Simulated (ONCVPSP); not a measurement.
# Pseudopotential generation for arsenic: ONCV, PBE

Task: generate the file, and judge it by its errors in other configurations, its logarithmic derivatives, its ghosts and its cutoff.

The numbers are computed with ONCVPSP 4.0.1.1 (patched build) (PBE, scalar-relativistic, spin-unpolarised reference atom).

**1. Starting point**

Typed settings, in words:

```
element                 : arsenic (As, Z = 33)
type                    : optimised norm-conserving Vanderbilt (ONCV)
frozen core             : [Ar] 3d10
valence charge          : 5
reference configuration : 4s2 4p3
partial waves           : 4s: rc 1.55 bohr, ncon 4, nbas 8, qcut 3.8 1/bohr, 2 projectors, debl 0.7 Ha; 4p: rc 1.50 bohr, ncon 4, nbas 9, qcut 6.1 1/bohr, local; d scattering state at 0.26 Ha: rc 1.65 bohr, ncon 4, nbas 7, qcut 5.2 1/bohr, 2 projectors, debl 2.9 Ha
local potential         : the p channel
core correction         : polynomial model core, fcfact 0.4
```

The outer shells as boxes (Hund's rule for the drawing; the calculation is spin-unpolarised):

```
[Ar] core
3d [↑↓][↑↓][↑↓][↑↓][↑↓]
4s [↑↓]
4p [↑ ][↑ ][↑ ]
```

The nodes and maxima of the atom's own shells, from an earlier all-electron run, set the scale for the radii.

All-electron outer shells of the reference configuration (PBE, scalar-relativistic, ld1.x):

| shell | level (eV) | outermost node (bohr) | outermost maximum (bohr) |
| --- | --- | --- | --- |
| 3p | -133.68 | 0.22 | 0.52 |
| 3d | -40.65 | – | 0.47 |
| 4s | -14.49 | 0.73 | 1.61 |
| 4p | -5.19 | 0.78 | 2.00 |

**2. Generation**

As.dat

```
# ATOM AND REFERENCE CONFIGURATION
# atsym  z   nc   nv     iexc    psfile
  As 33.00    6    2        4      upf
#
#   n    l    f
    1    0    2.00
    2    0    2.00
    2    1    6.00
    3    0    2.00
    3    1    6.00
    3    2   10.00
    4    0    2.00
    4    1    3.00
#
# PSEUDOPOTENTIAL AND OPTIMIZATION
# lmax
    2
#
#   l,   rc,      ep,       ncon, nbas, qcut
    0    1.55    0.00    4    8    3.80
    1    1.50    0.00    4    9    6.10
    2    1.65    0.26    4    7    5.20
#
# LOCAL POTENTIAL
# lloc, lpopt,  rc(5),   dvloc0
    1    5    1.50    0.00
#
# VANDERBILT-KLEINMAN-BYLANDER PROJECTORs
# l, nproj, debl
    0    2    0.70
    1    0    0.40
    2    2    2.90
#
# MODEL CORE CHARGE
# icmod, fcfact, rcfact
    1    0.40    0.00
#
# LOG DERIVATIVE ANALYSIS
# epsh1, epsh2, depsh
   -2.00    5.00    0.02
#
# OUTPUT GRID
# rlmax, drl
    6.00    0.01
#
# TEST CONFIGURATIONS
# ncnf
    4
# nvcnf
#   n    l    f
    2
    4    0    2.00
    4    1    2.00
#
    2
    4    0    2.00
    4    1    1.00
#
    2
    4    0    2.00
    4    1    0.00
#
    2
    4    0    0.00
    4    1    5.00
#
```

On the command line:

```sh
$ oncvpsp.x < As.dat > As.out
```

The output, As.out (without the consistency checks and plot data):

```text
ONCVPSP  (Optimized Norm-Conservinng Vanderbilt PSeudopotential)
scalar-relativistic version 4.0.1.1, modified

#   n    l    f        energy (Ha)
    1    0    2.00    -4.3068475E+02
    2    0    2.00    -5.4637418E+01
    2    1    6.00    -4.7908348E+01
    3    0    2.00    -6.9936029E+00
    3    1    6.00    -4.9125576E+00
    3    2   10.00    -1.4936966E+00
    4    0    2.00    -5.3265325E-01
    4    1    3.00    -1.9091332E-01

Reference configufation results
  iterations    23
  all-electron total energy (Ha)   -2.26080651D+03

Begin loop to  construct optimized pseudo wave functions
and semi-local pseudopoentials for all angular momenta

   Wellstate for l =  0  n =  5
     eigenvalue =   0.1673
     asymptotic potential =   0.6673
     half-point radius =  6.4957

Calculating optimized projector #   1

 for l=   0

    Fraction of norm inside rc  0.322206
    Optimizing pswf for qcut=   3.80 a_B^-1,  ecut=   7.21 Ha
    Residual kinetic energy error=  6.06D-03 Ha

    Energy error per electron        Cutoff
         Ha          eV             Ha
         0.01000     0.27211        6.52
         0.00100     0.02721       19.87
         0.00010     0.00272       63.87
         0.00001     0.00027       74.89

Calculating optimized projector #   2

 for l=   0

    Fraction of norm inside rc  0.075184
    Optimizing pswf for qcut=   3.80 a_B^-1,  ecut=   7.21 Ha
    Residual kinetic energy error=  2.55D-03 Ha

    Energy error per electron        Cutoff
         Ha          eV             Ha
         0.01000     0.27211        5.16
         0.00100     0.02721        9.57
         0.00010     0.00272       59.28
         0.00001     0.00027       97.23

Calculating optimized projector #   1

 for l=   1

    Fraction of norm inside rc  0.134715
    Optimizing pswf for qcut=   6.11 a_B^-1,  ecut=  18.68 Ha
    Residual kinetic energy error=  9.70D-05 Ha

    Energy error per electron        Cutoff
         Ha          eV             Ha
         0.01000     0.27211        2.50
         0.00100     0.02721        8.27
         0.00010     0.00272       18.39
         0.00001     0.00027      114.33

   Wellstate for l =  2  n =  4
     eigenvalue =   0.2600
     asymptotic potential =   0.7600
     half-point radius =  5.4143

   Wellstate for l =  2  n =  6
     eigenvalue =   3.1600
     asymptotic potential =   3.6600
     half-point radius =  3.6576

Calculating optimized projector #   1

 for l=   2

    Fraction of norm inside rc  0.047354
    Optimizing pswf for qcut=   5.20 a_B^-1,  ecut=  13.51 Ha
    Residual kinetic energy error=  7.87D-03 Ha

    Energy error per electron        Cutoff
         Ha          eV             Ha
         0.01000     0.27211       12.29
         0.00100     0.02721       52.64
         0.00010     0.00272       64.60
         0.00001     0.00027       89.40

Calculating optimized projector #   2

 for l=   2

    Fraction of norm inside rc  0.138168
    Optimizing pswf for qcut=   5.20 a_B^-1,  ecut=  13.51 Ha
    Residual kinetic energy error=  3.78D-01 Ha

    Energy error per electron        Cutoff
         Ha          eV             Ha
         0.01000     0.27211       73.33
         0.00100     0.02721       87.30
         0.00010     0.00272      114.55

Construct Vanderbilt / Kleinmman-Bylander projectors

B matrix Hermiticity error, ll=   0
   1   2    3.1502E-05

  Orthonormal projector coefficients  8.2242E+00 -8.0132E+00

B matrix Hermiticity error, ll=   2
   1   2   -9.1276E-05

  Orthonormal projector coefficients -3.2926E+01 -1.7314E+01

Model core correction analysis
  based on d2Exc/dn_idn_j

d2excae - all-electron derivatives

   -9.429748D-03   -3.908578D-03
   -4.764242D-03   -2.027029D-03

d2excps - pseudofunction derivatives with no core correction

   -1.838488D-02   -8.235076D-03
   -8.829045D-03   -3.977544D-03

rms 2nd derivative error    5.459857E-03

Polynomial model core charge

d2excps - pseudofunction derivatives with core correction

   -9.938069D-03   -4.205191D-03
   -5.061143D-03   -2.164396D-03

rms 2nd derivative error    3.366709E-04

Pseudoatom total energy   -6.235174

Diagnostic tests using Vanderbilt-Kleinman-Bylander pseudopotentials
  1 or more projectors used as specified by nproj input data

   l    rcore       rmatch      e in        delta e   norm test  slope test

   0   1.5558255   1.6030637  -0.5326533  -0.0000033   1.0000415   0.9998427
   0   1.5558255   1.6030637   0.1673467   0.0000023   1.0001576   1.0001576

   1   1.5009734   1.5465462  -0.1909133   0.0000030   1.0000095   1.0000080

   2   1.6517362   1.7018865   0.2600000   0.0000132   1.0000561   1.0000561
run_diag: lschvkbbe ERROR   2   3   2  60  3.16000000E+00  2.79400000E+00
   2   1.6517362   1.7018865   3.1600000  -0.3660000   3.7870554   5.9030187

 Testing for bound ghosts
   n   l    E NL Schr. Eq   E Basis Diag.   E Cutoff

   1   0       -0.532657       -0.525012    107.59

       2                      -12.898259     93.24  WARNING - GHOST(-)

 Testing for highly-localized positive-energy ghosts
       l    <radius>/rc     E Basis Diag.   E Cutoff

Test configuration 0

   n   l     f        eae           eps        diff
   1   0  2.0000 -430.68474654
   2   0  2.0000  -54.63741766
   2   1  6.0000  -47.90834793
   3   0  2.0000   -6.99360286
   3   1  6.0000   -4.91255763
   3   2 10.0000   -1.49369658
   4   0  2.0000   -0.53265325   -0.53265657   -3.32D-06
   4   1  3.0000   -0.19091332   -0.19091031    3.01D-06

    Total energies and differences
      AE_ref= -2.26080651D+03  AE_tst= -2.26080651D+03  dif=  0.00D+00
      PS_ref= -6.23517447D+00  PS_tst= -6.23517447D+00  dif=  3.55D-15
      PSP excitation error= -3.55D-15

Test configuration 1

   n   l     f        eae           eps        diff
   1   0  2.0000 -431.04793338
   2   0  2.0000  -54.99773572
   2   1  6.0000  -48.26903610
   3   0  2.0000   -7.35274464
   3   1  6.0000   -5.27167127
   3   2 10.0000   -1.85213267
   4   0  2.0000   -0.85830378   -0.85868140   -3.78D-04
   4   1  2.0000   -0.49022998   -0.49043794   -2.08D-04

    Total energies and differences
      AE_ref= -2.26080651D+03  AE_tst= -2.26047028D+03  dif=  3.36D-01
      PS_ref= -6.23517447D+00  PS_tst= -5.89883604D+00  dif=  3.36D-01
      PSP excitation error= -1.10D-04

Test configuration 2

   n   l     f        eae           eps        diff
   1   0  2.0000 -431.48242963
   2   0  2.0000  -55.42607330
   2   1  6.0000  -48.69813149
   3   0  2.0000   -7.77848885
   3   1  6.0000   -5.69728781
   3   2 10.0000   -2.27619489
   4   0  2.0000   -1.22918273   -1.23099540   -1.81D-03
   4   1  1.0000   -0.83306953   -0.83436482   -1.30D-03

    Total energies and differences
      AE_ref= -2.26080651D+03  AE_tst= -2.25981179D+03  dif=  9.95D-01
      PS_ref= -6.23517447D+00  PS_tst= -5.23961056D+00  dif=  9.96D-01
      PSP excitation error= -8.48D-04

Test configuration 3

   n   l     f        eae           eps        diff
   1   0  2.0000 -431.97662462
   2   0  2.0000  -55.91023323
   2   1  6.0000  -49.18349980
   3   0  2.0000   -8.25834629
   3   1  6.0000   -6.17686237
   3   2 10.0000   -2.75313011
   4   0  2.0000   -1.63281311   -1.63804570   -5.23D-03

    Total energies and differences
      AE_ref= -2.26080651D+03  AE_tst= -2.25879371D+03  dif=  2.01D+00
      PS_ref= -6.23517447D+00  PS_tst= -4.21879981D+00  dif=  2.02D+00
      PSP excitation error= -3.58D-03

Test configuration 4

   n   l     f        eae           eps        diff
   1   0  2.0000 -430.80800540
   2   0  2.0000  -54.75646416
   2   1  6.0000  -48.02717547
   3   0  2.0000   -7.11544372
   3   1  6.0000   -5.03385765
   3   2 10.0000   -1.61183053
   4   1  5.0000   -0.23642924   -0.23656656   -1.37D-04

    Total energies and differences
      AE_ref= -2.26080651D+03  AE_tst= -2.26010620D+03  dif=  7.00D-01
      PS_ref= -6.23517447D+00  PS_tst= -5.53374398D+00  dif=  7.01D-01
      PSP excitation error= -1.12D-03
```

It took 4.2 s on 1 thread of Neoverse-N1, shared host.

All-electron and pseudo partial waves u(r) = r·R(r), from the program's wave files:

```
r (bohr)    4s AE   4s PS
   0.082   0.1155  0.0169
   0.165   0.2070  0.0344
   0.248  -0.0247  0.0537
   0.330  -0.2543  0.0772
   0.413  -0.3668  0.1081
   0.495  -0.3597  0.1466
   0.578  -0.2690  0.1932
   0.660  -0.1345  0.2446
   0.742   0.0171  0.2996
   0.825   0.1694  0.3585
   0.908   0.3100  0.4212
   0.990   0.4317  0.4872
   1.072   0.5343  0.5556
   1.155   0.6185  0.6230
   1.238   0.6841  0.6834
   1.320   0.7324  0.7313
   1.402   0.7661  0.7657
   1.485   0.7874  0.7873
   1.568   0.7975  0.7975
   1.650   0.7984  0.7984
   1.733   0.7915  0.7915
   1.815   0.7785  0.7784
   1.898   0.7601  0.7601
   1.980   0.7381  0.7380
   2.062   0.7130  0.7130
   2.145   0.6854  0.6854
```

Densities times 4π (e/bohr³); a dash where the program caps the true core:

```
r (bohr)  pseudo valence  true core  model core
   0.082         0.08709          –       12.34
   0.248          0.1147          –       12.22
   0.413          0.1942          –       11.63
   0.578          0.3397          –        10.3
   0.742          0.5161          –       8.293
   0.908          0.7072          –       5.899
   1.072          0.8961      5.309       3.654
   1.238            1.03      2.107       1.913
   1.402           1.055     0.8809      0.8757
   1.568          0.9745     0.3794      0.3794
   1.733          0.8392     0.1699      0.1699
   1.898          0.6911     0.0783      0.0783
   2.062          0.5534    0.03704     0.03704
```

**3. Transferability, from the output's test configurations**

Excitation and ionisation energies from 4s2 4p3, with the error of the potential.

| valence configuration | charge | ΔE all-electron (eV) | error AE − PS (meV) |
| --- | --- | --- | --- |
| 4s2 4p2 | +1 | 9.149 | -3.0 |
| 4s2 4p1 | +2 | 27.068 | -23 |
| 4s2 4p0 | +3 | 54.771 | -97 |
| 4s0 4p5 | 0 | 19.056 | -30 |

**4. Logarithmic derivatives**

Taken from the files of the generation run. The phase is arctan(r·R′/R) of the radial function R, unwrapped, with energies in Ha. A pole is an energy at which the radial function vanishes at the test radius. The pseudo phase is shifted by a multiple of π to meet the all-electron one at the reference energy. Levels narrower than the energy grid can be missing from the poles. The last column is the largest difference on the grid between −0.5 and +0.5 Ha.

```tsv
channel	radius (bohr)	reference (Ha)	poles AE	poles PS	window around the reference with phases within 0.05 rad (Ha)	largest difference near zero (rad)
s	1.57	-0.53	2.83	2.77	below 4.2	0.000
p	1.52	-0.19	4.36	3.54	below 3.2	0.009
d	1.67	0.26	-1.39, 4.53	4.21	-0.7 to 4.4	0.020
```

Phases (rad) along the scan:

```
E (Ha)    d AE    d PS    s AE    s PS
 -1.98   0.973  -1.851   0.764   0.763
 -1.62  -0.420  -1.882   0.522   0.521
 -1.26  -1.716  -1.921   0.148   0.148
 -0.90  -1.897  -1.975  -0.319  -0.319
 -0.54  -2.018  -2.051  -0.722  -0.722
 -0.18  -2.155  -2.166  -0.991  -0.991
  0.18  -2.353  -2.354  -1.161  -1.161
  0.54  -2.676  -2.683  -1.274  -1.274
  0.90  -3.174  -3.206  -1.354  -1.354
  1.26  -3.699  -3.742  -1.414  -1.414
  1.62  -4.056  -4.088  -1.460  -1.461
  1.98  -4.268  -4.286  -1.499  -1.500
  2.34  -4.400  -4.409  -1.532  -1.534
  2.70  -4.489  -4.491  -1.561  -1.565
  3.06  -4.553  -4.553  -1.587  -1.595
  3.42  -4.603  -4.604  -1.613  -1.626
  3.78  -4.643  -4.650  -1.638  -1.661
  4.14  -4.678  -4.701  -1.664  -1.706
  4.50  -4.710  -4.771  -1.692  -1.773
  4.86  -4.740  -4.920  -1.723  -1.906
```

**5. Convergence and ghost test**

From the same output: the cutoffs (Ha) at which the residual kinetic energy of the hardest occupied pseudo-wave falls to 1 and 0.1 mHa per electron are 20 Ha and 64 Ha.

The program's own ghost test: GHOST(-) flagged for d at -351.0 eV; no localised positive-energy state flagged.

Cutoff (Ha) at which the first wave of each channel reaches a given error (Ha per electron):

```
  error     s      p     d
1.0e-02   6.5    2.5  12.3
3.2e-03   8.7    5.4  27.7
1.0e-03  19.9    8.3  52.6
3.2e-04  53.0   10.2  59.7
1.0e-04  63.9   18.4  64.6
3.2e-05  70.1   77.3  71.6
1.0e-05  74.9  114.3  89.4
```

**6. Results**

| quantity | value |
| --- | --- |
| cutoffs for 1 and 0.1 mHa per electron, occupied waves | 20 Ha and 64 Ha |
| bound ghosts | d at -350.98 eV |
| GHOST(+) flags | none at low energy |
| largest test error (AE − PS) | -97 meV, for 4s2 4p0 |
| largest phase difference near zero energy, channels read | 0.020 rad |
| rms error of d²Exc/dn², without and with the model core | 5.46 and 0.34 mHa |

**Reading.** A bound ghost (d) makes it unfit for use: electrons can fall into a state that the atom doesn't have. By total energies transferability is fair: the largest error is 97 meV on 54.8 eV, for 4s2 4p0. That test lies far up in energy; among those under 40 eV, nearer to bonding, the largest error is 30 meV. By its cutoff, 20 Ha for the looser tolerance, it is of middling hardness. The tighter tolerance needs 64 Ha, and converged work needs a cutoff nearer that. At the looser tolerance the 4s wave is the slowest; 4p needs 8 Ha. That counts occupied waves only; other projectors can need more. Near zero energy the phases of the channels with partial waves agree within 0.020 rad. These are tests on the free atom; a crystal test is still owed.
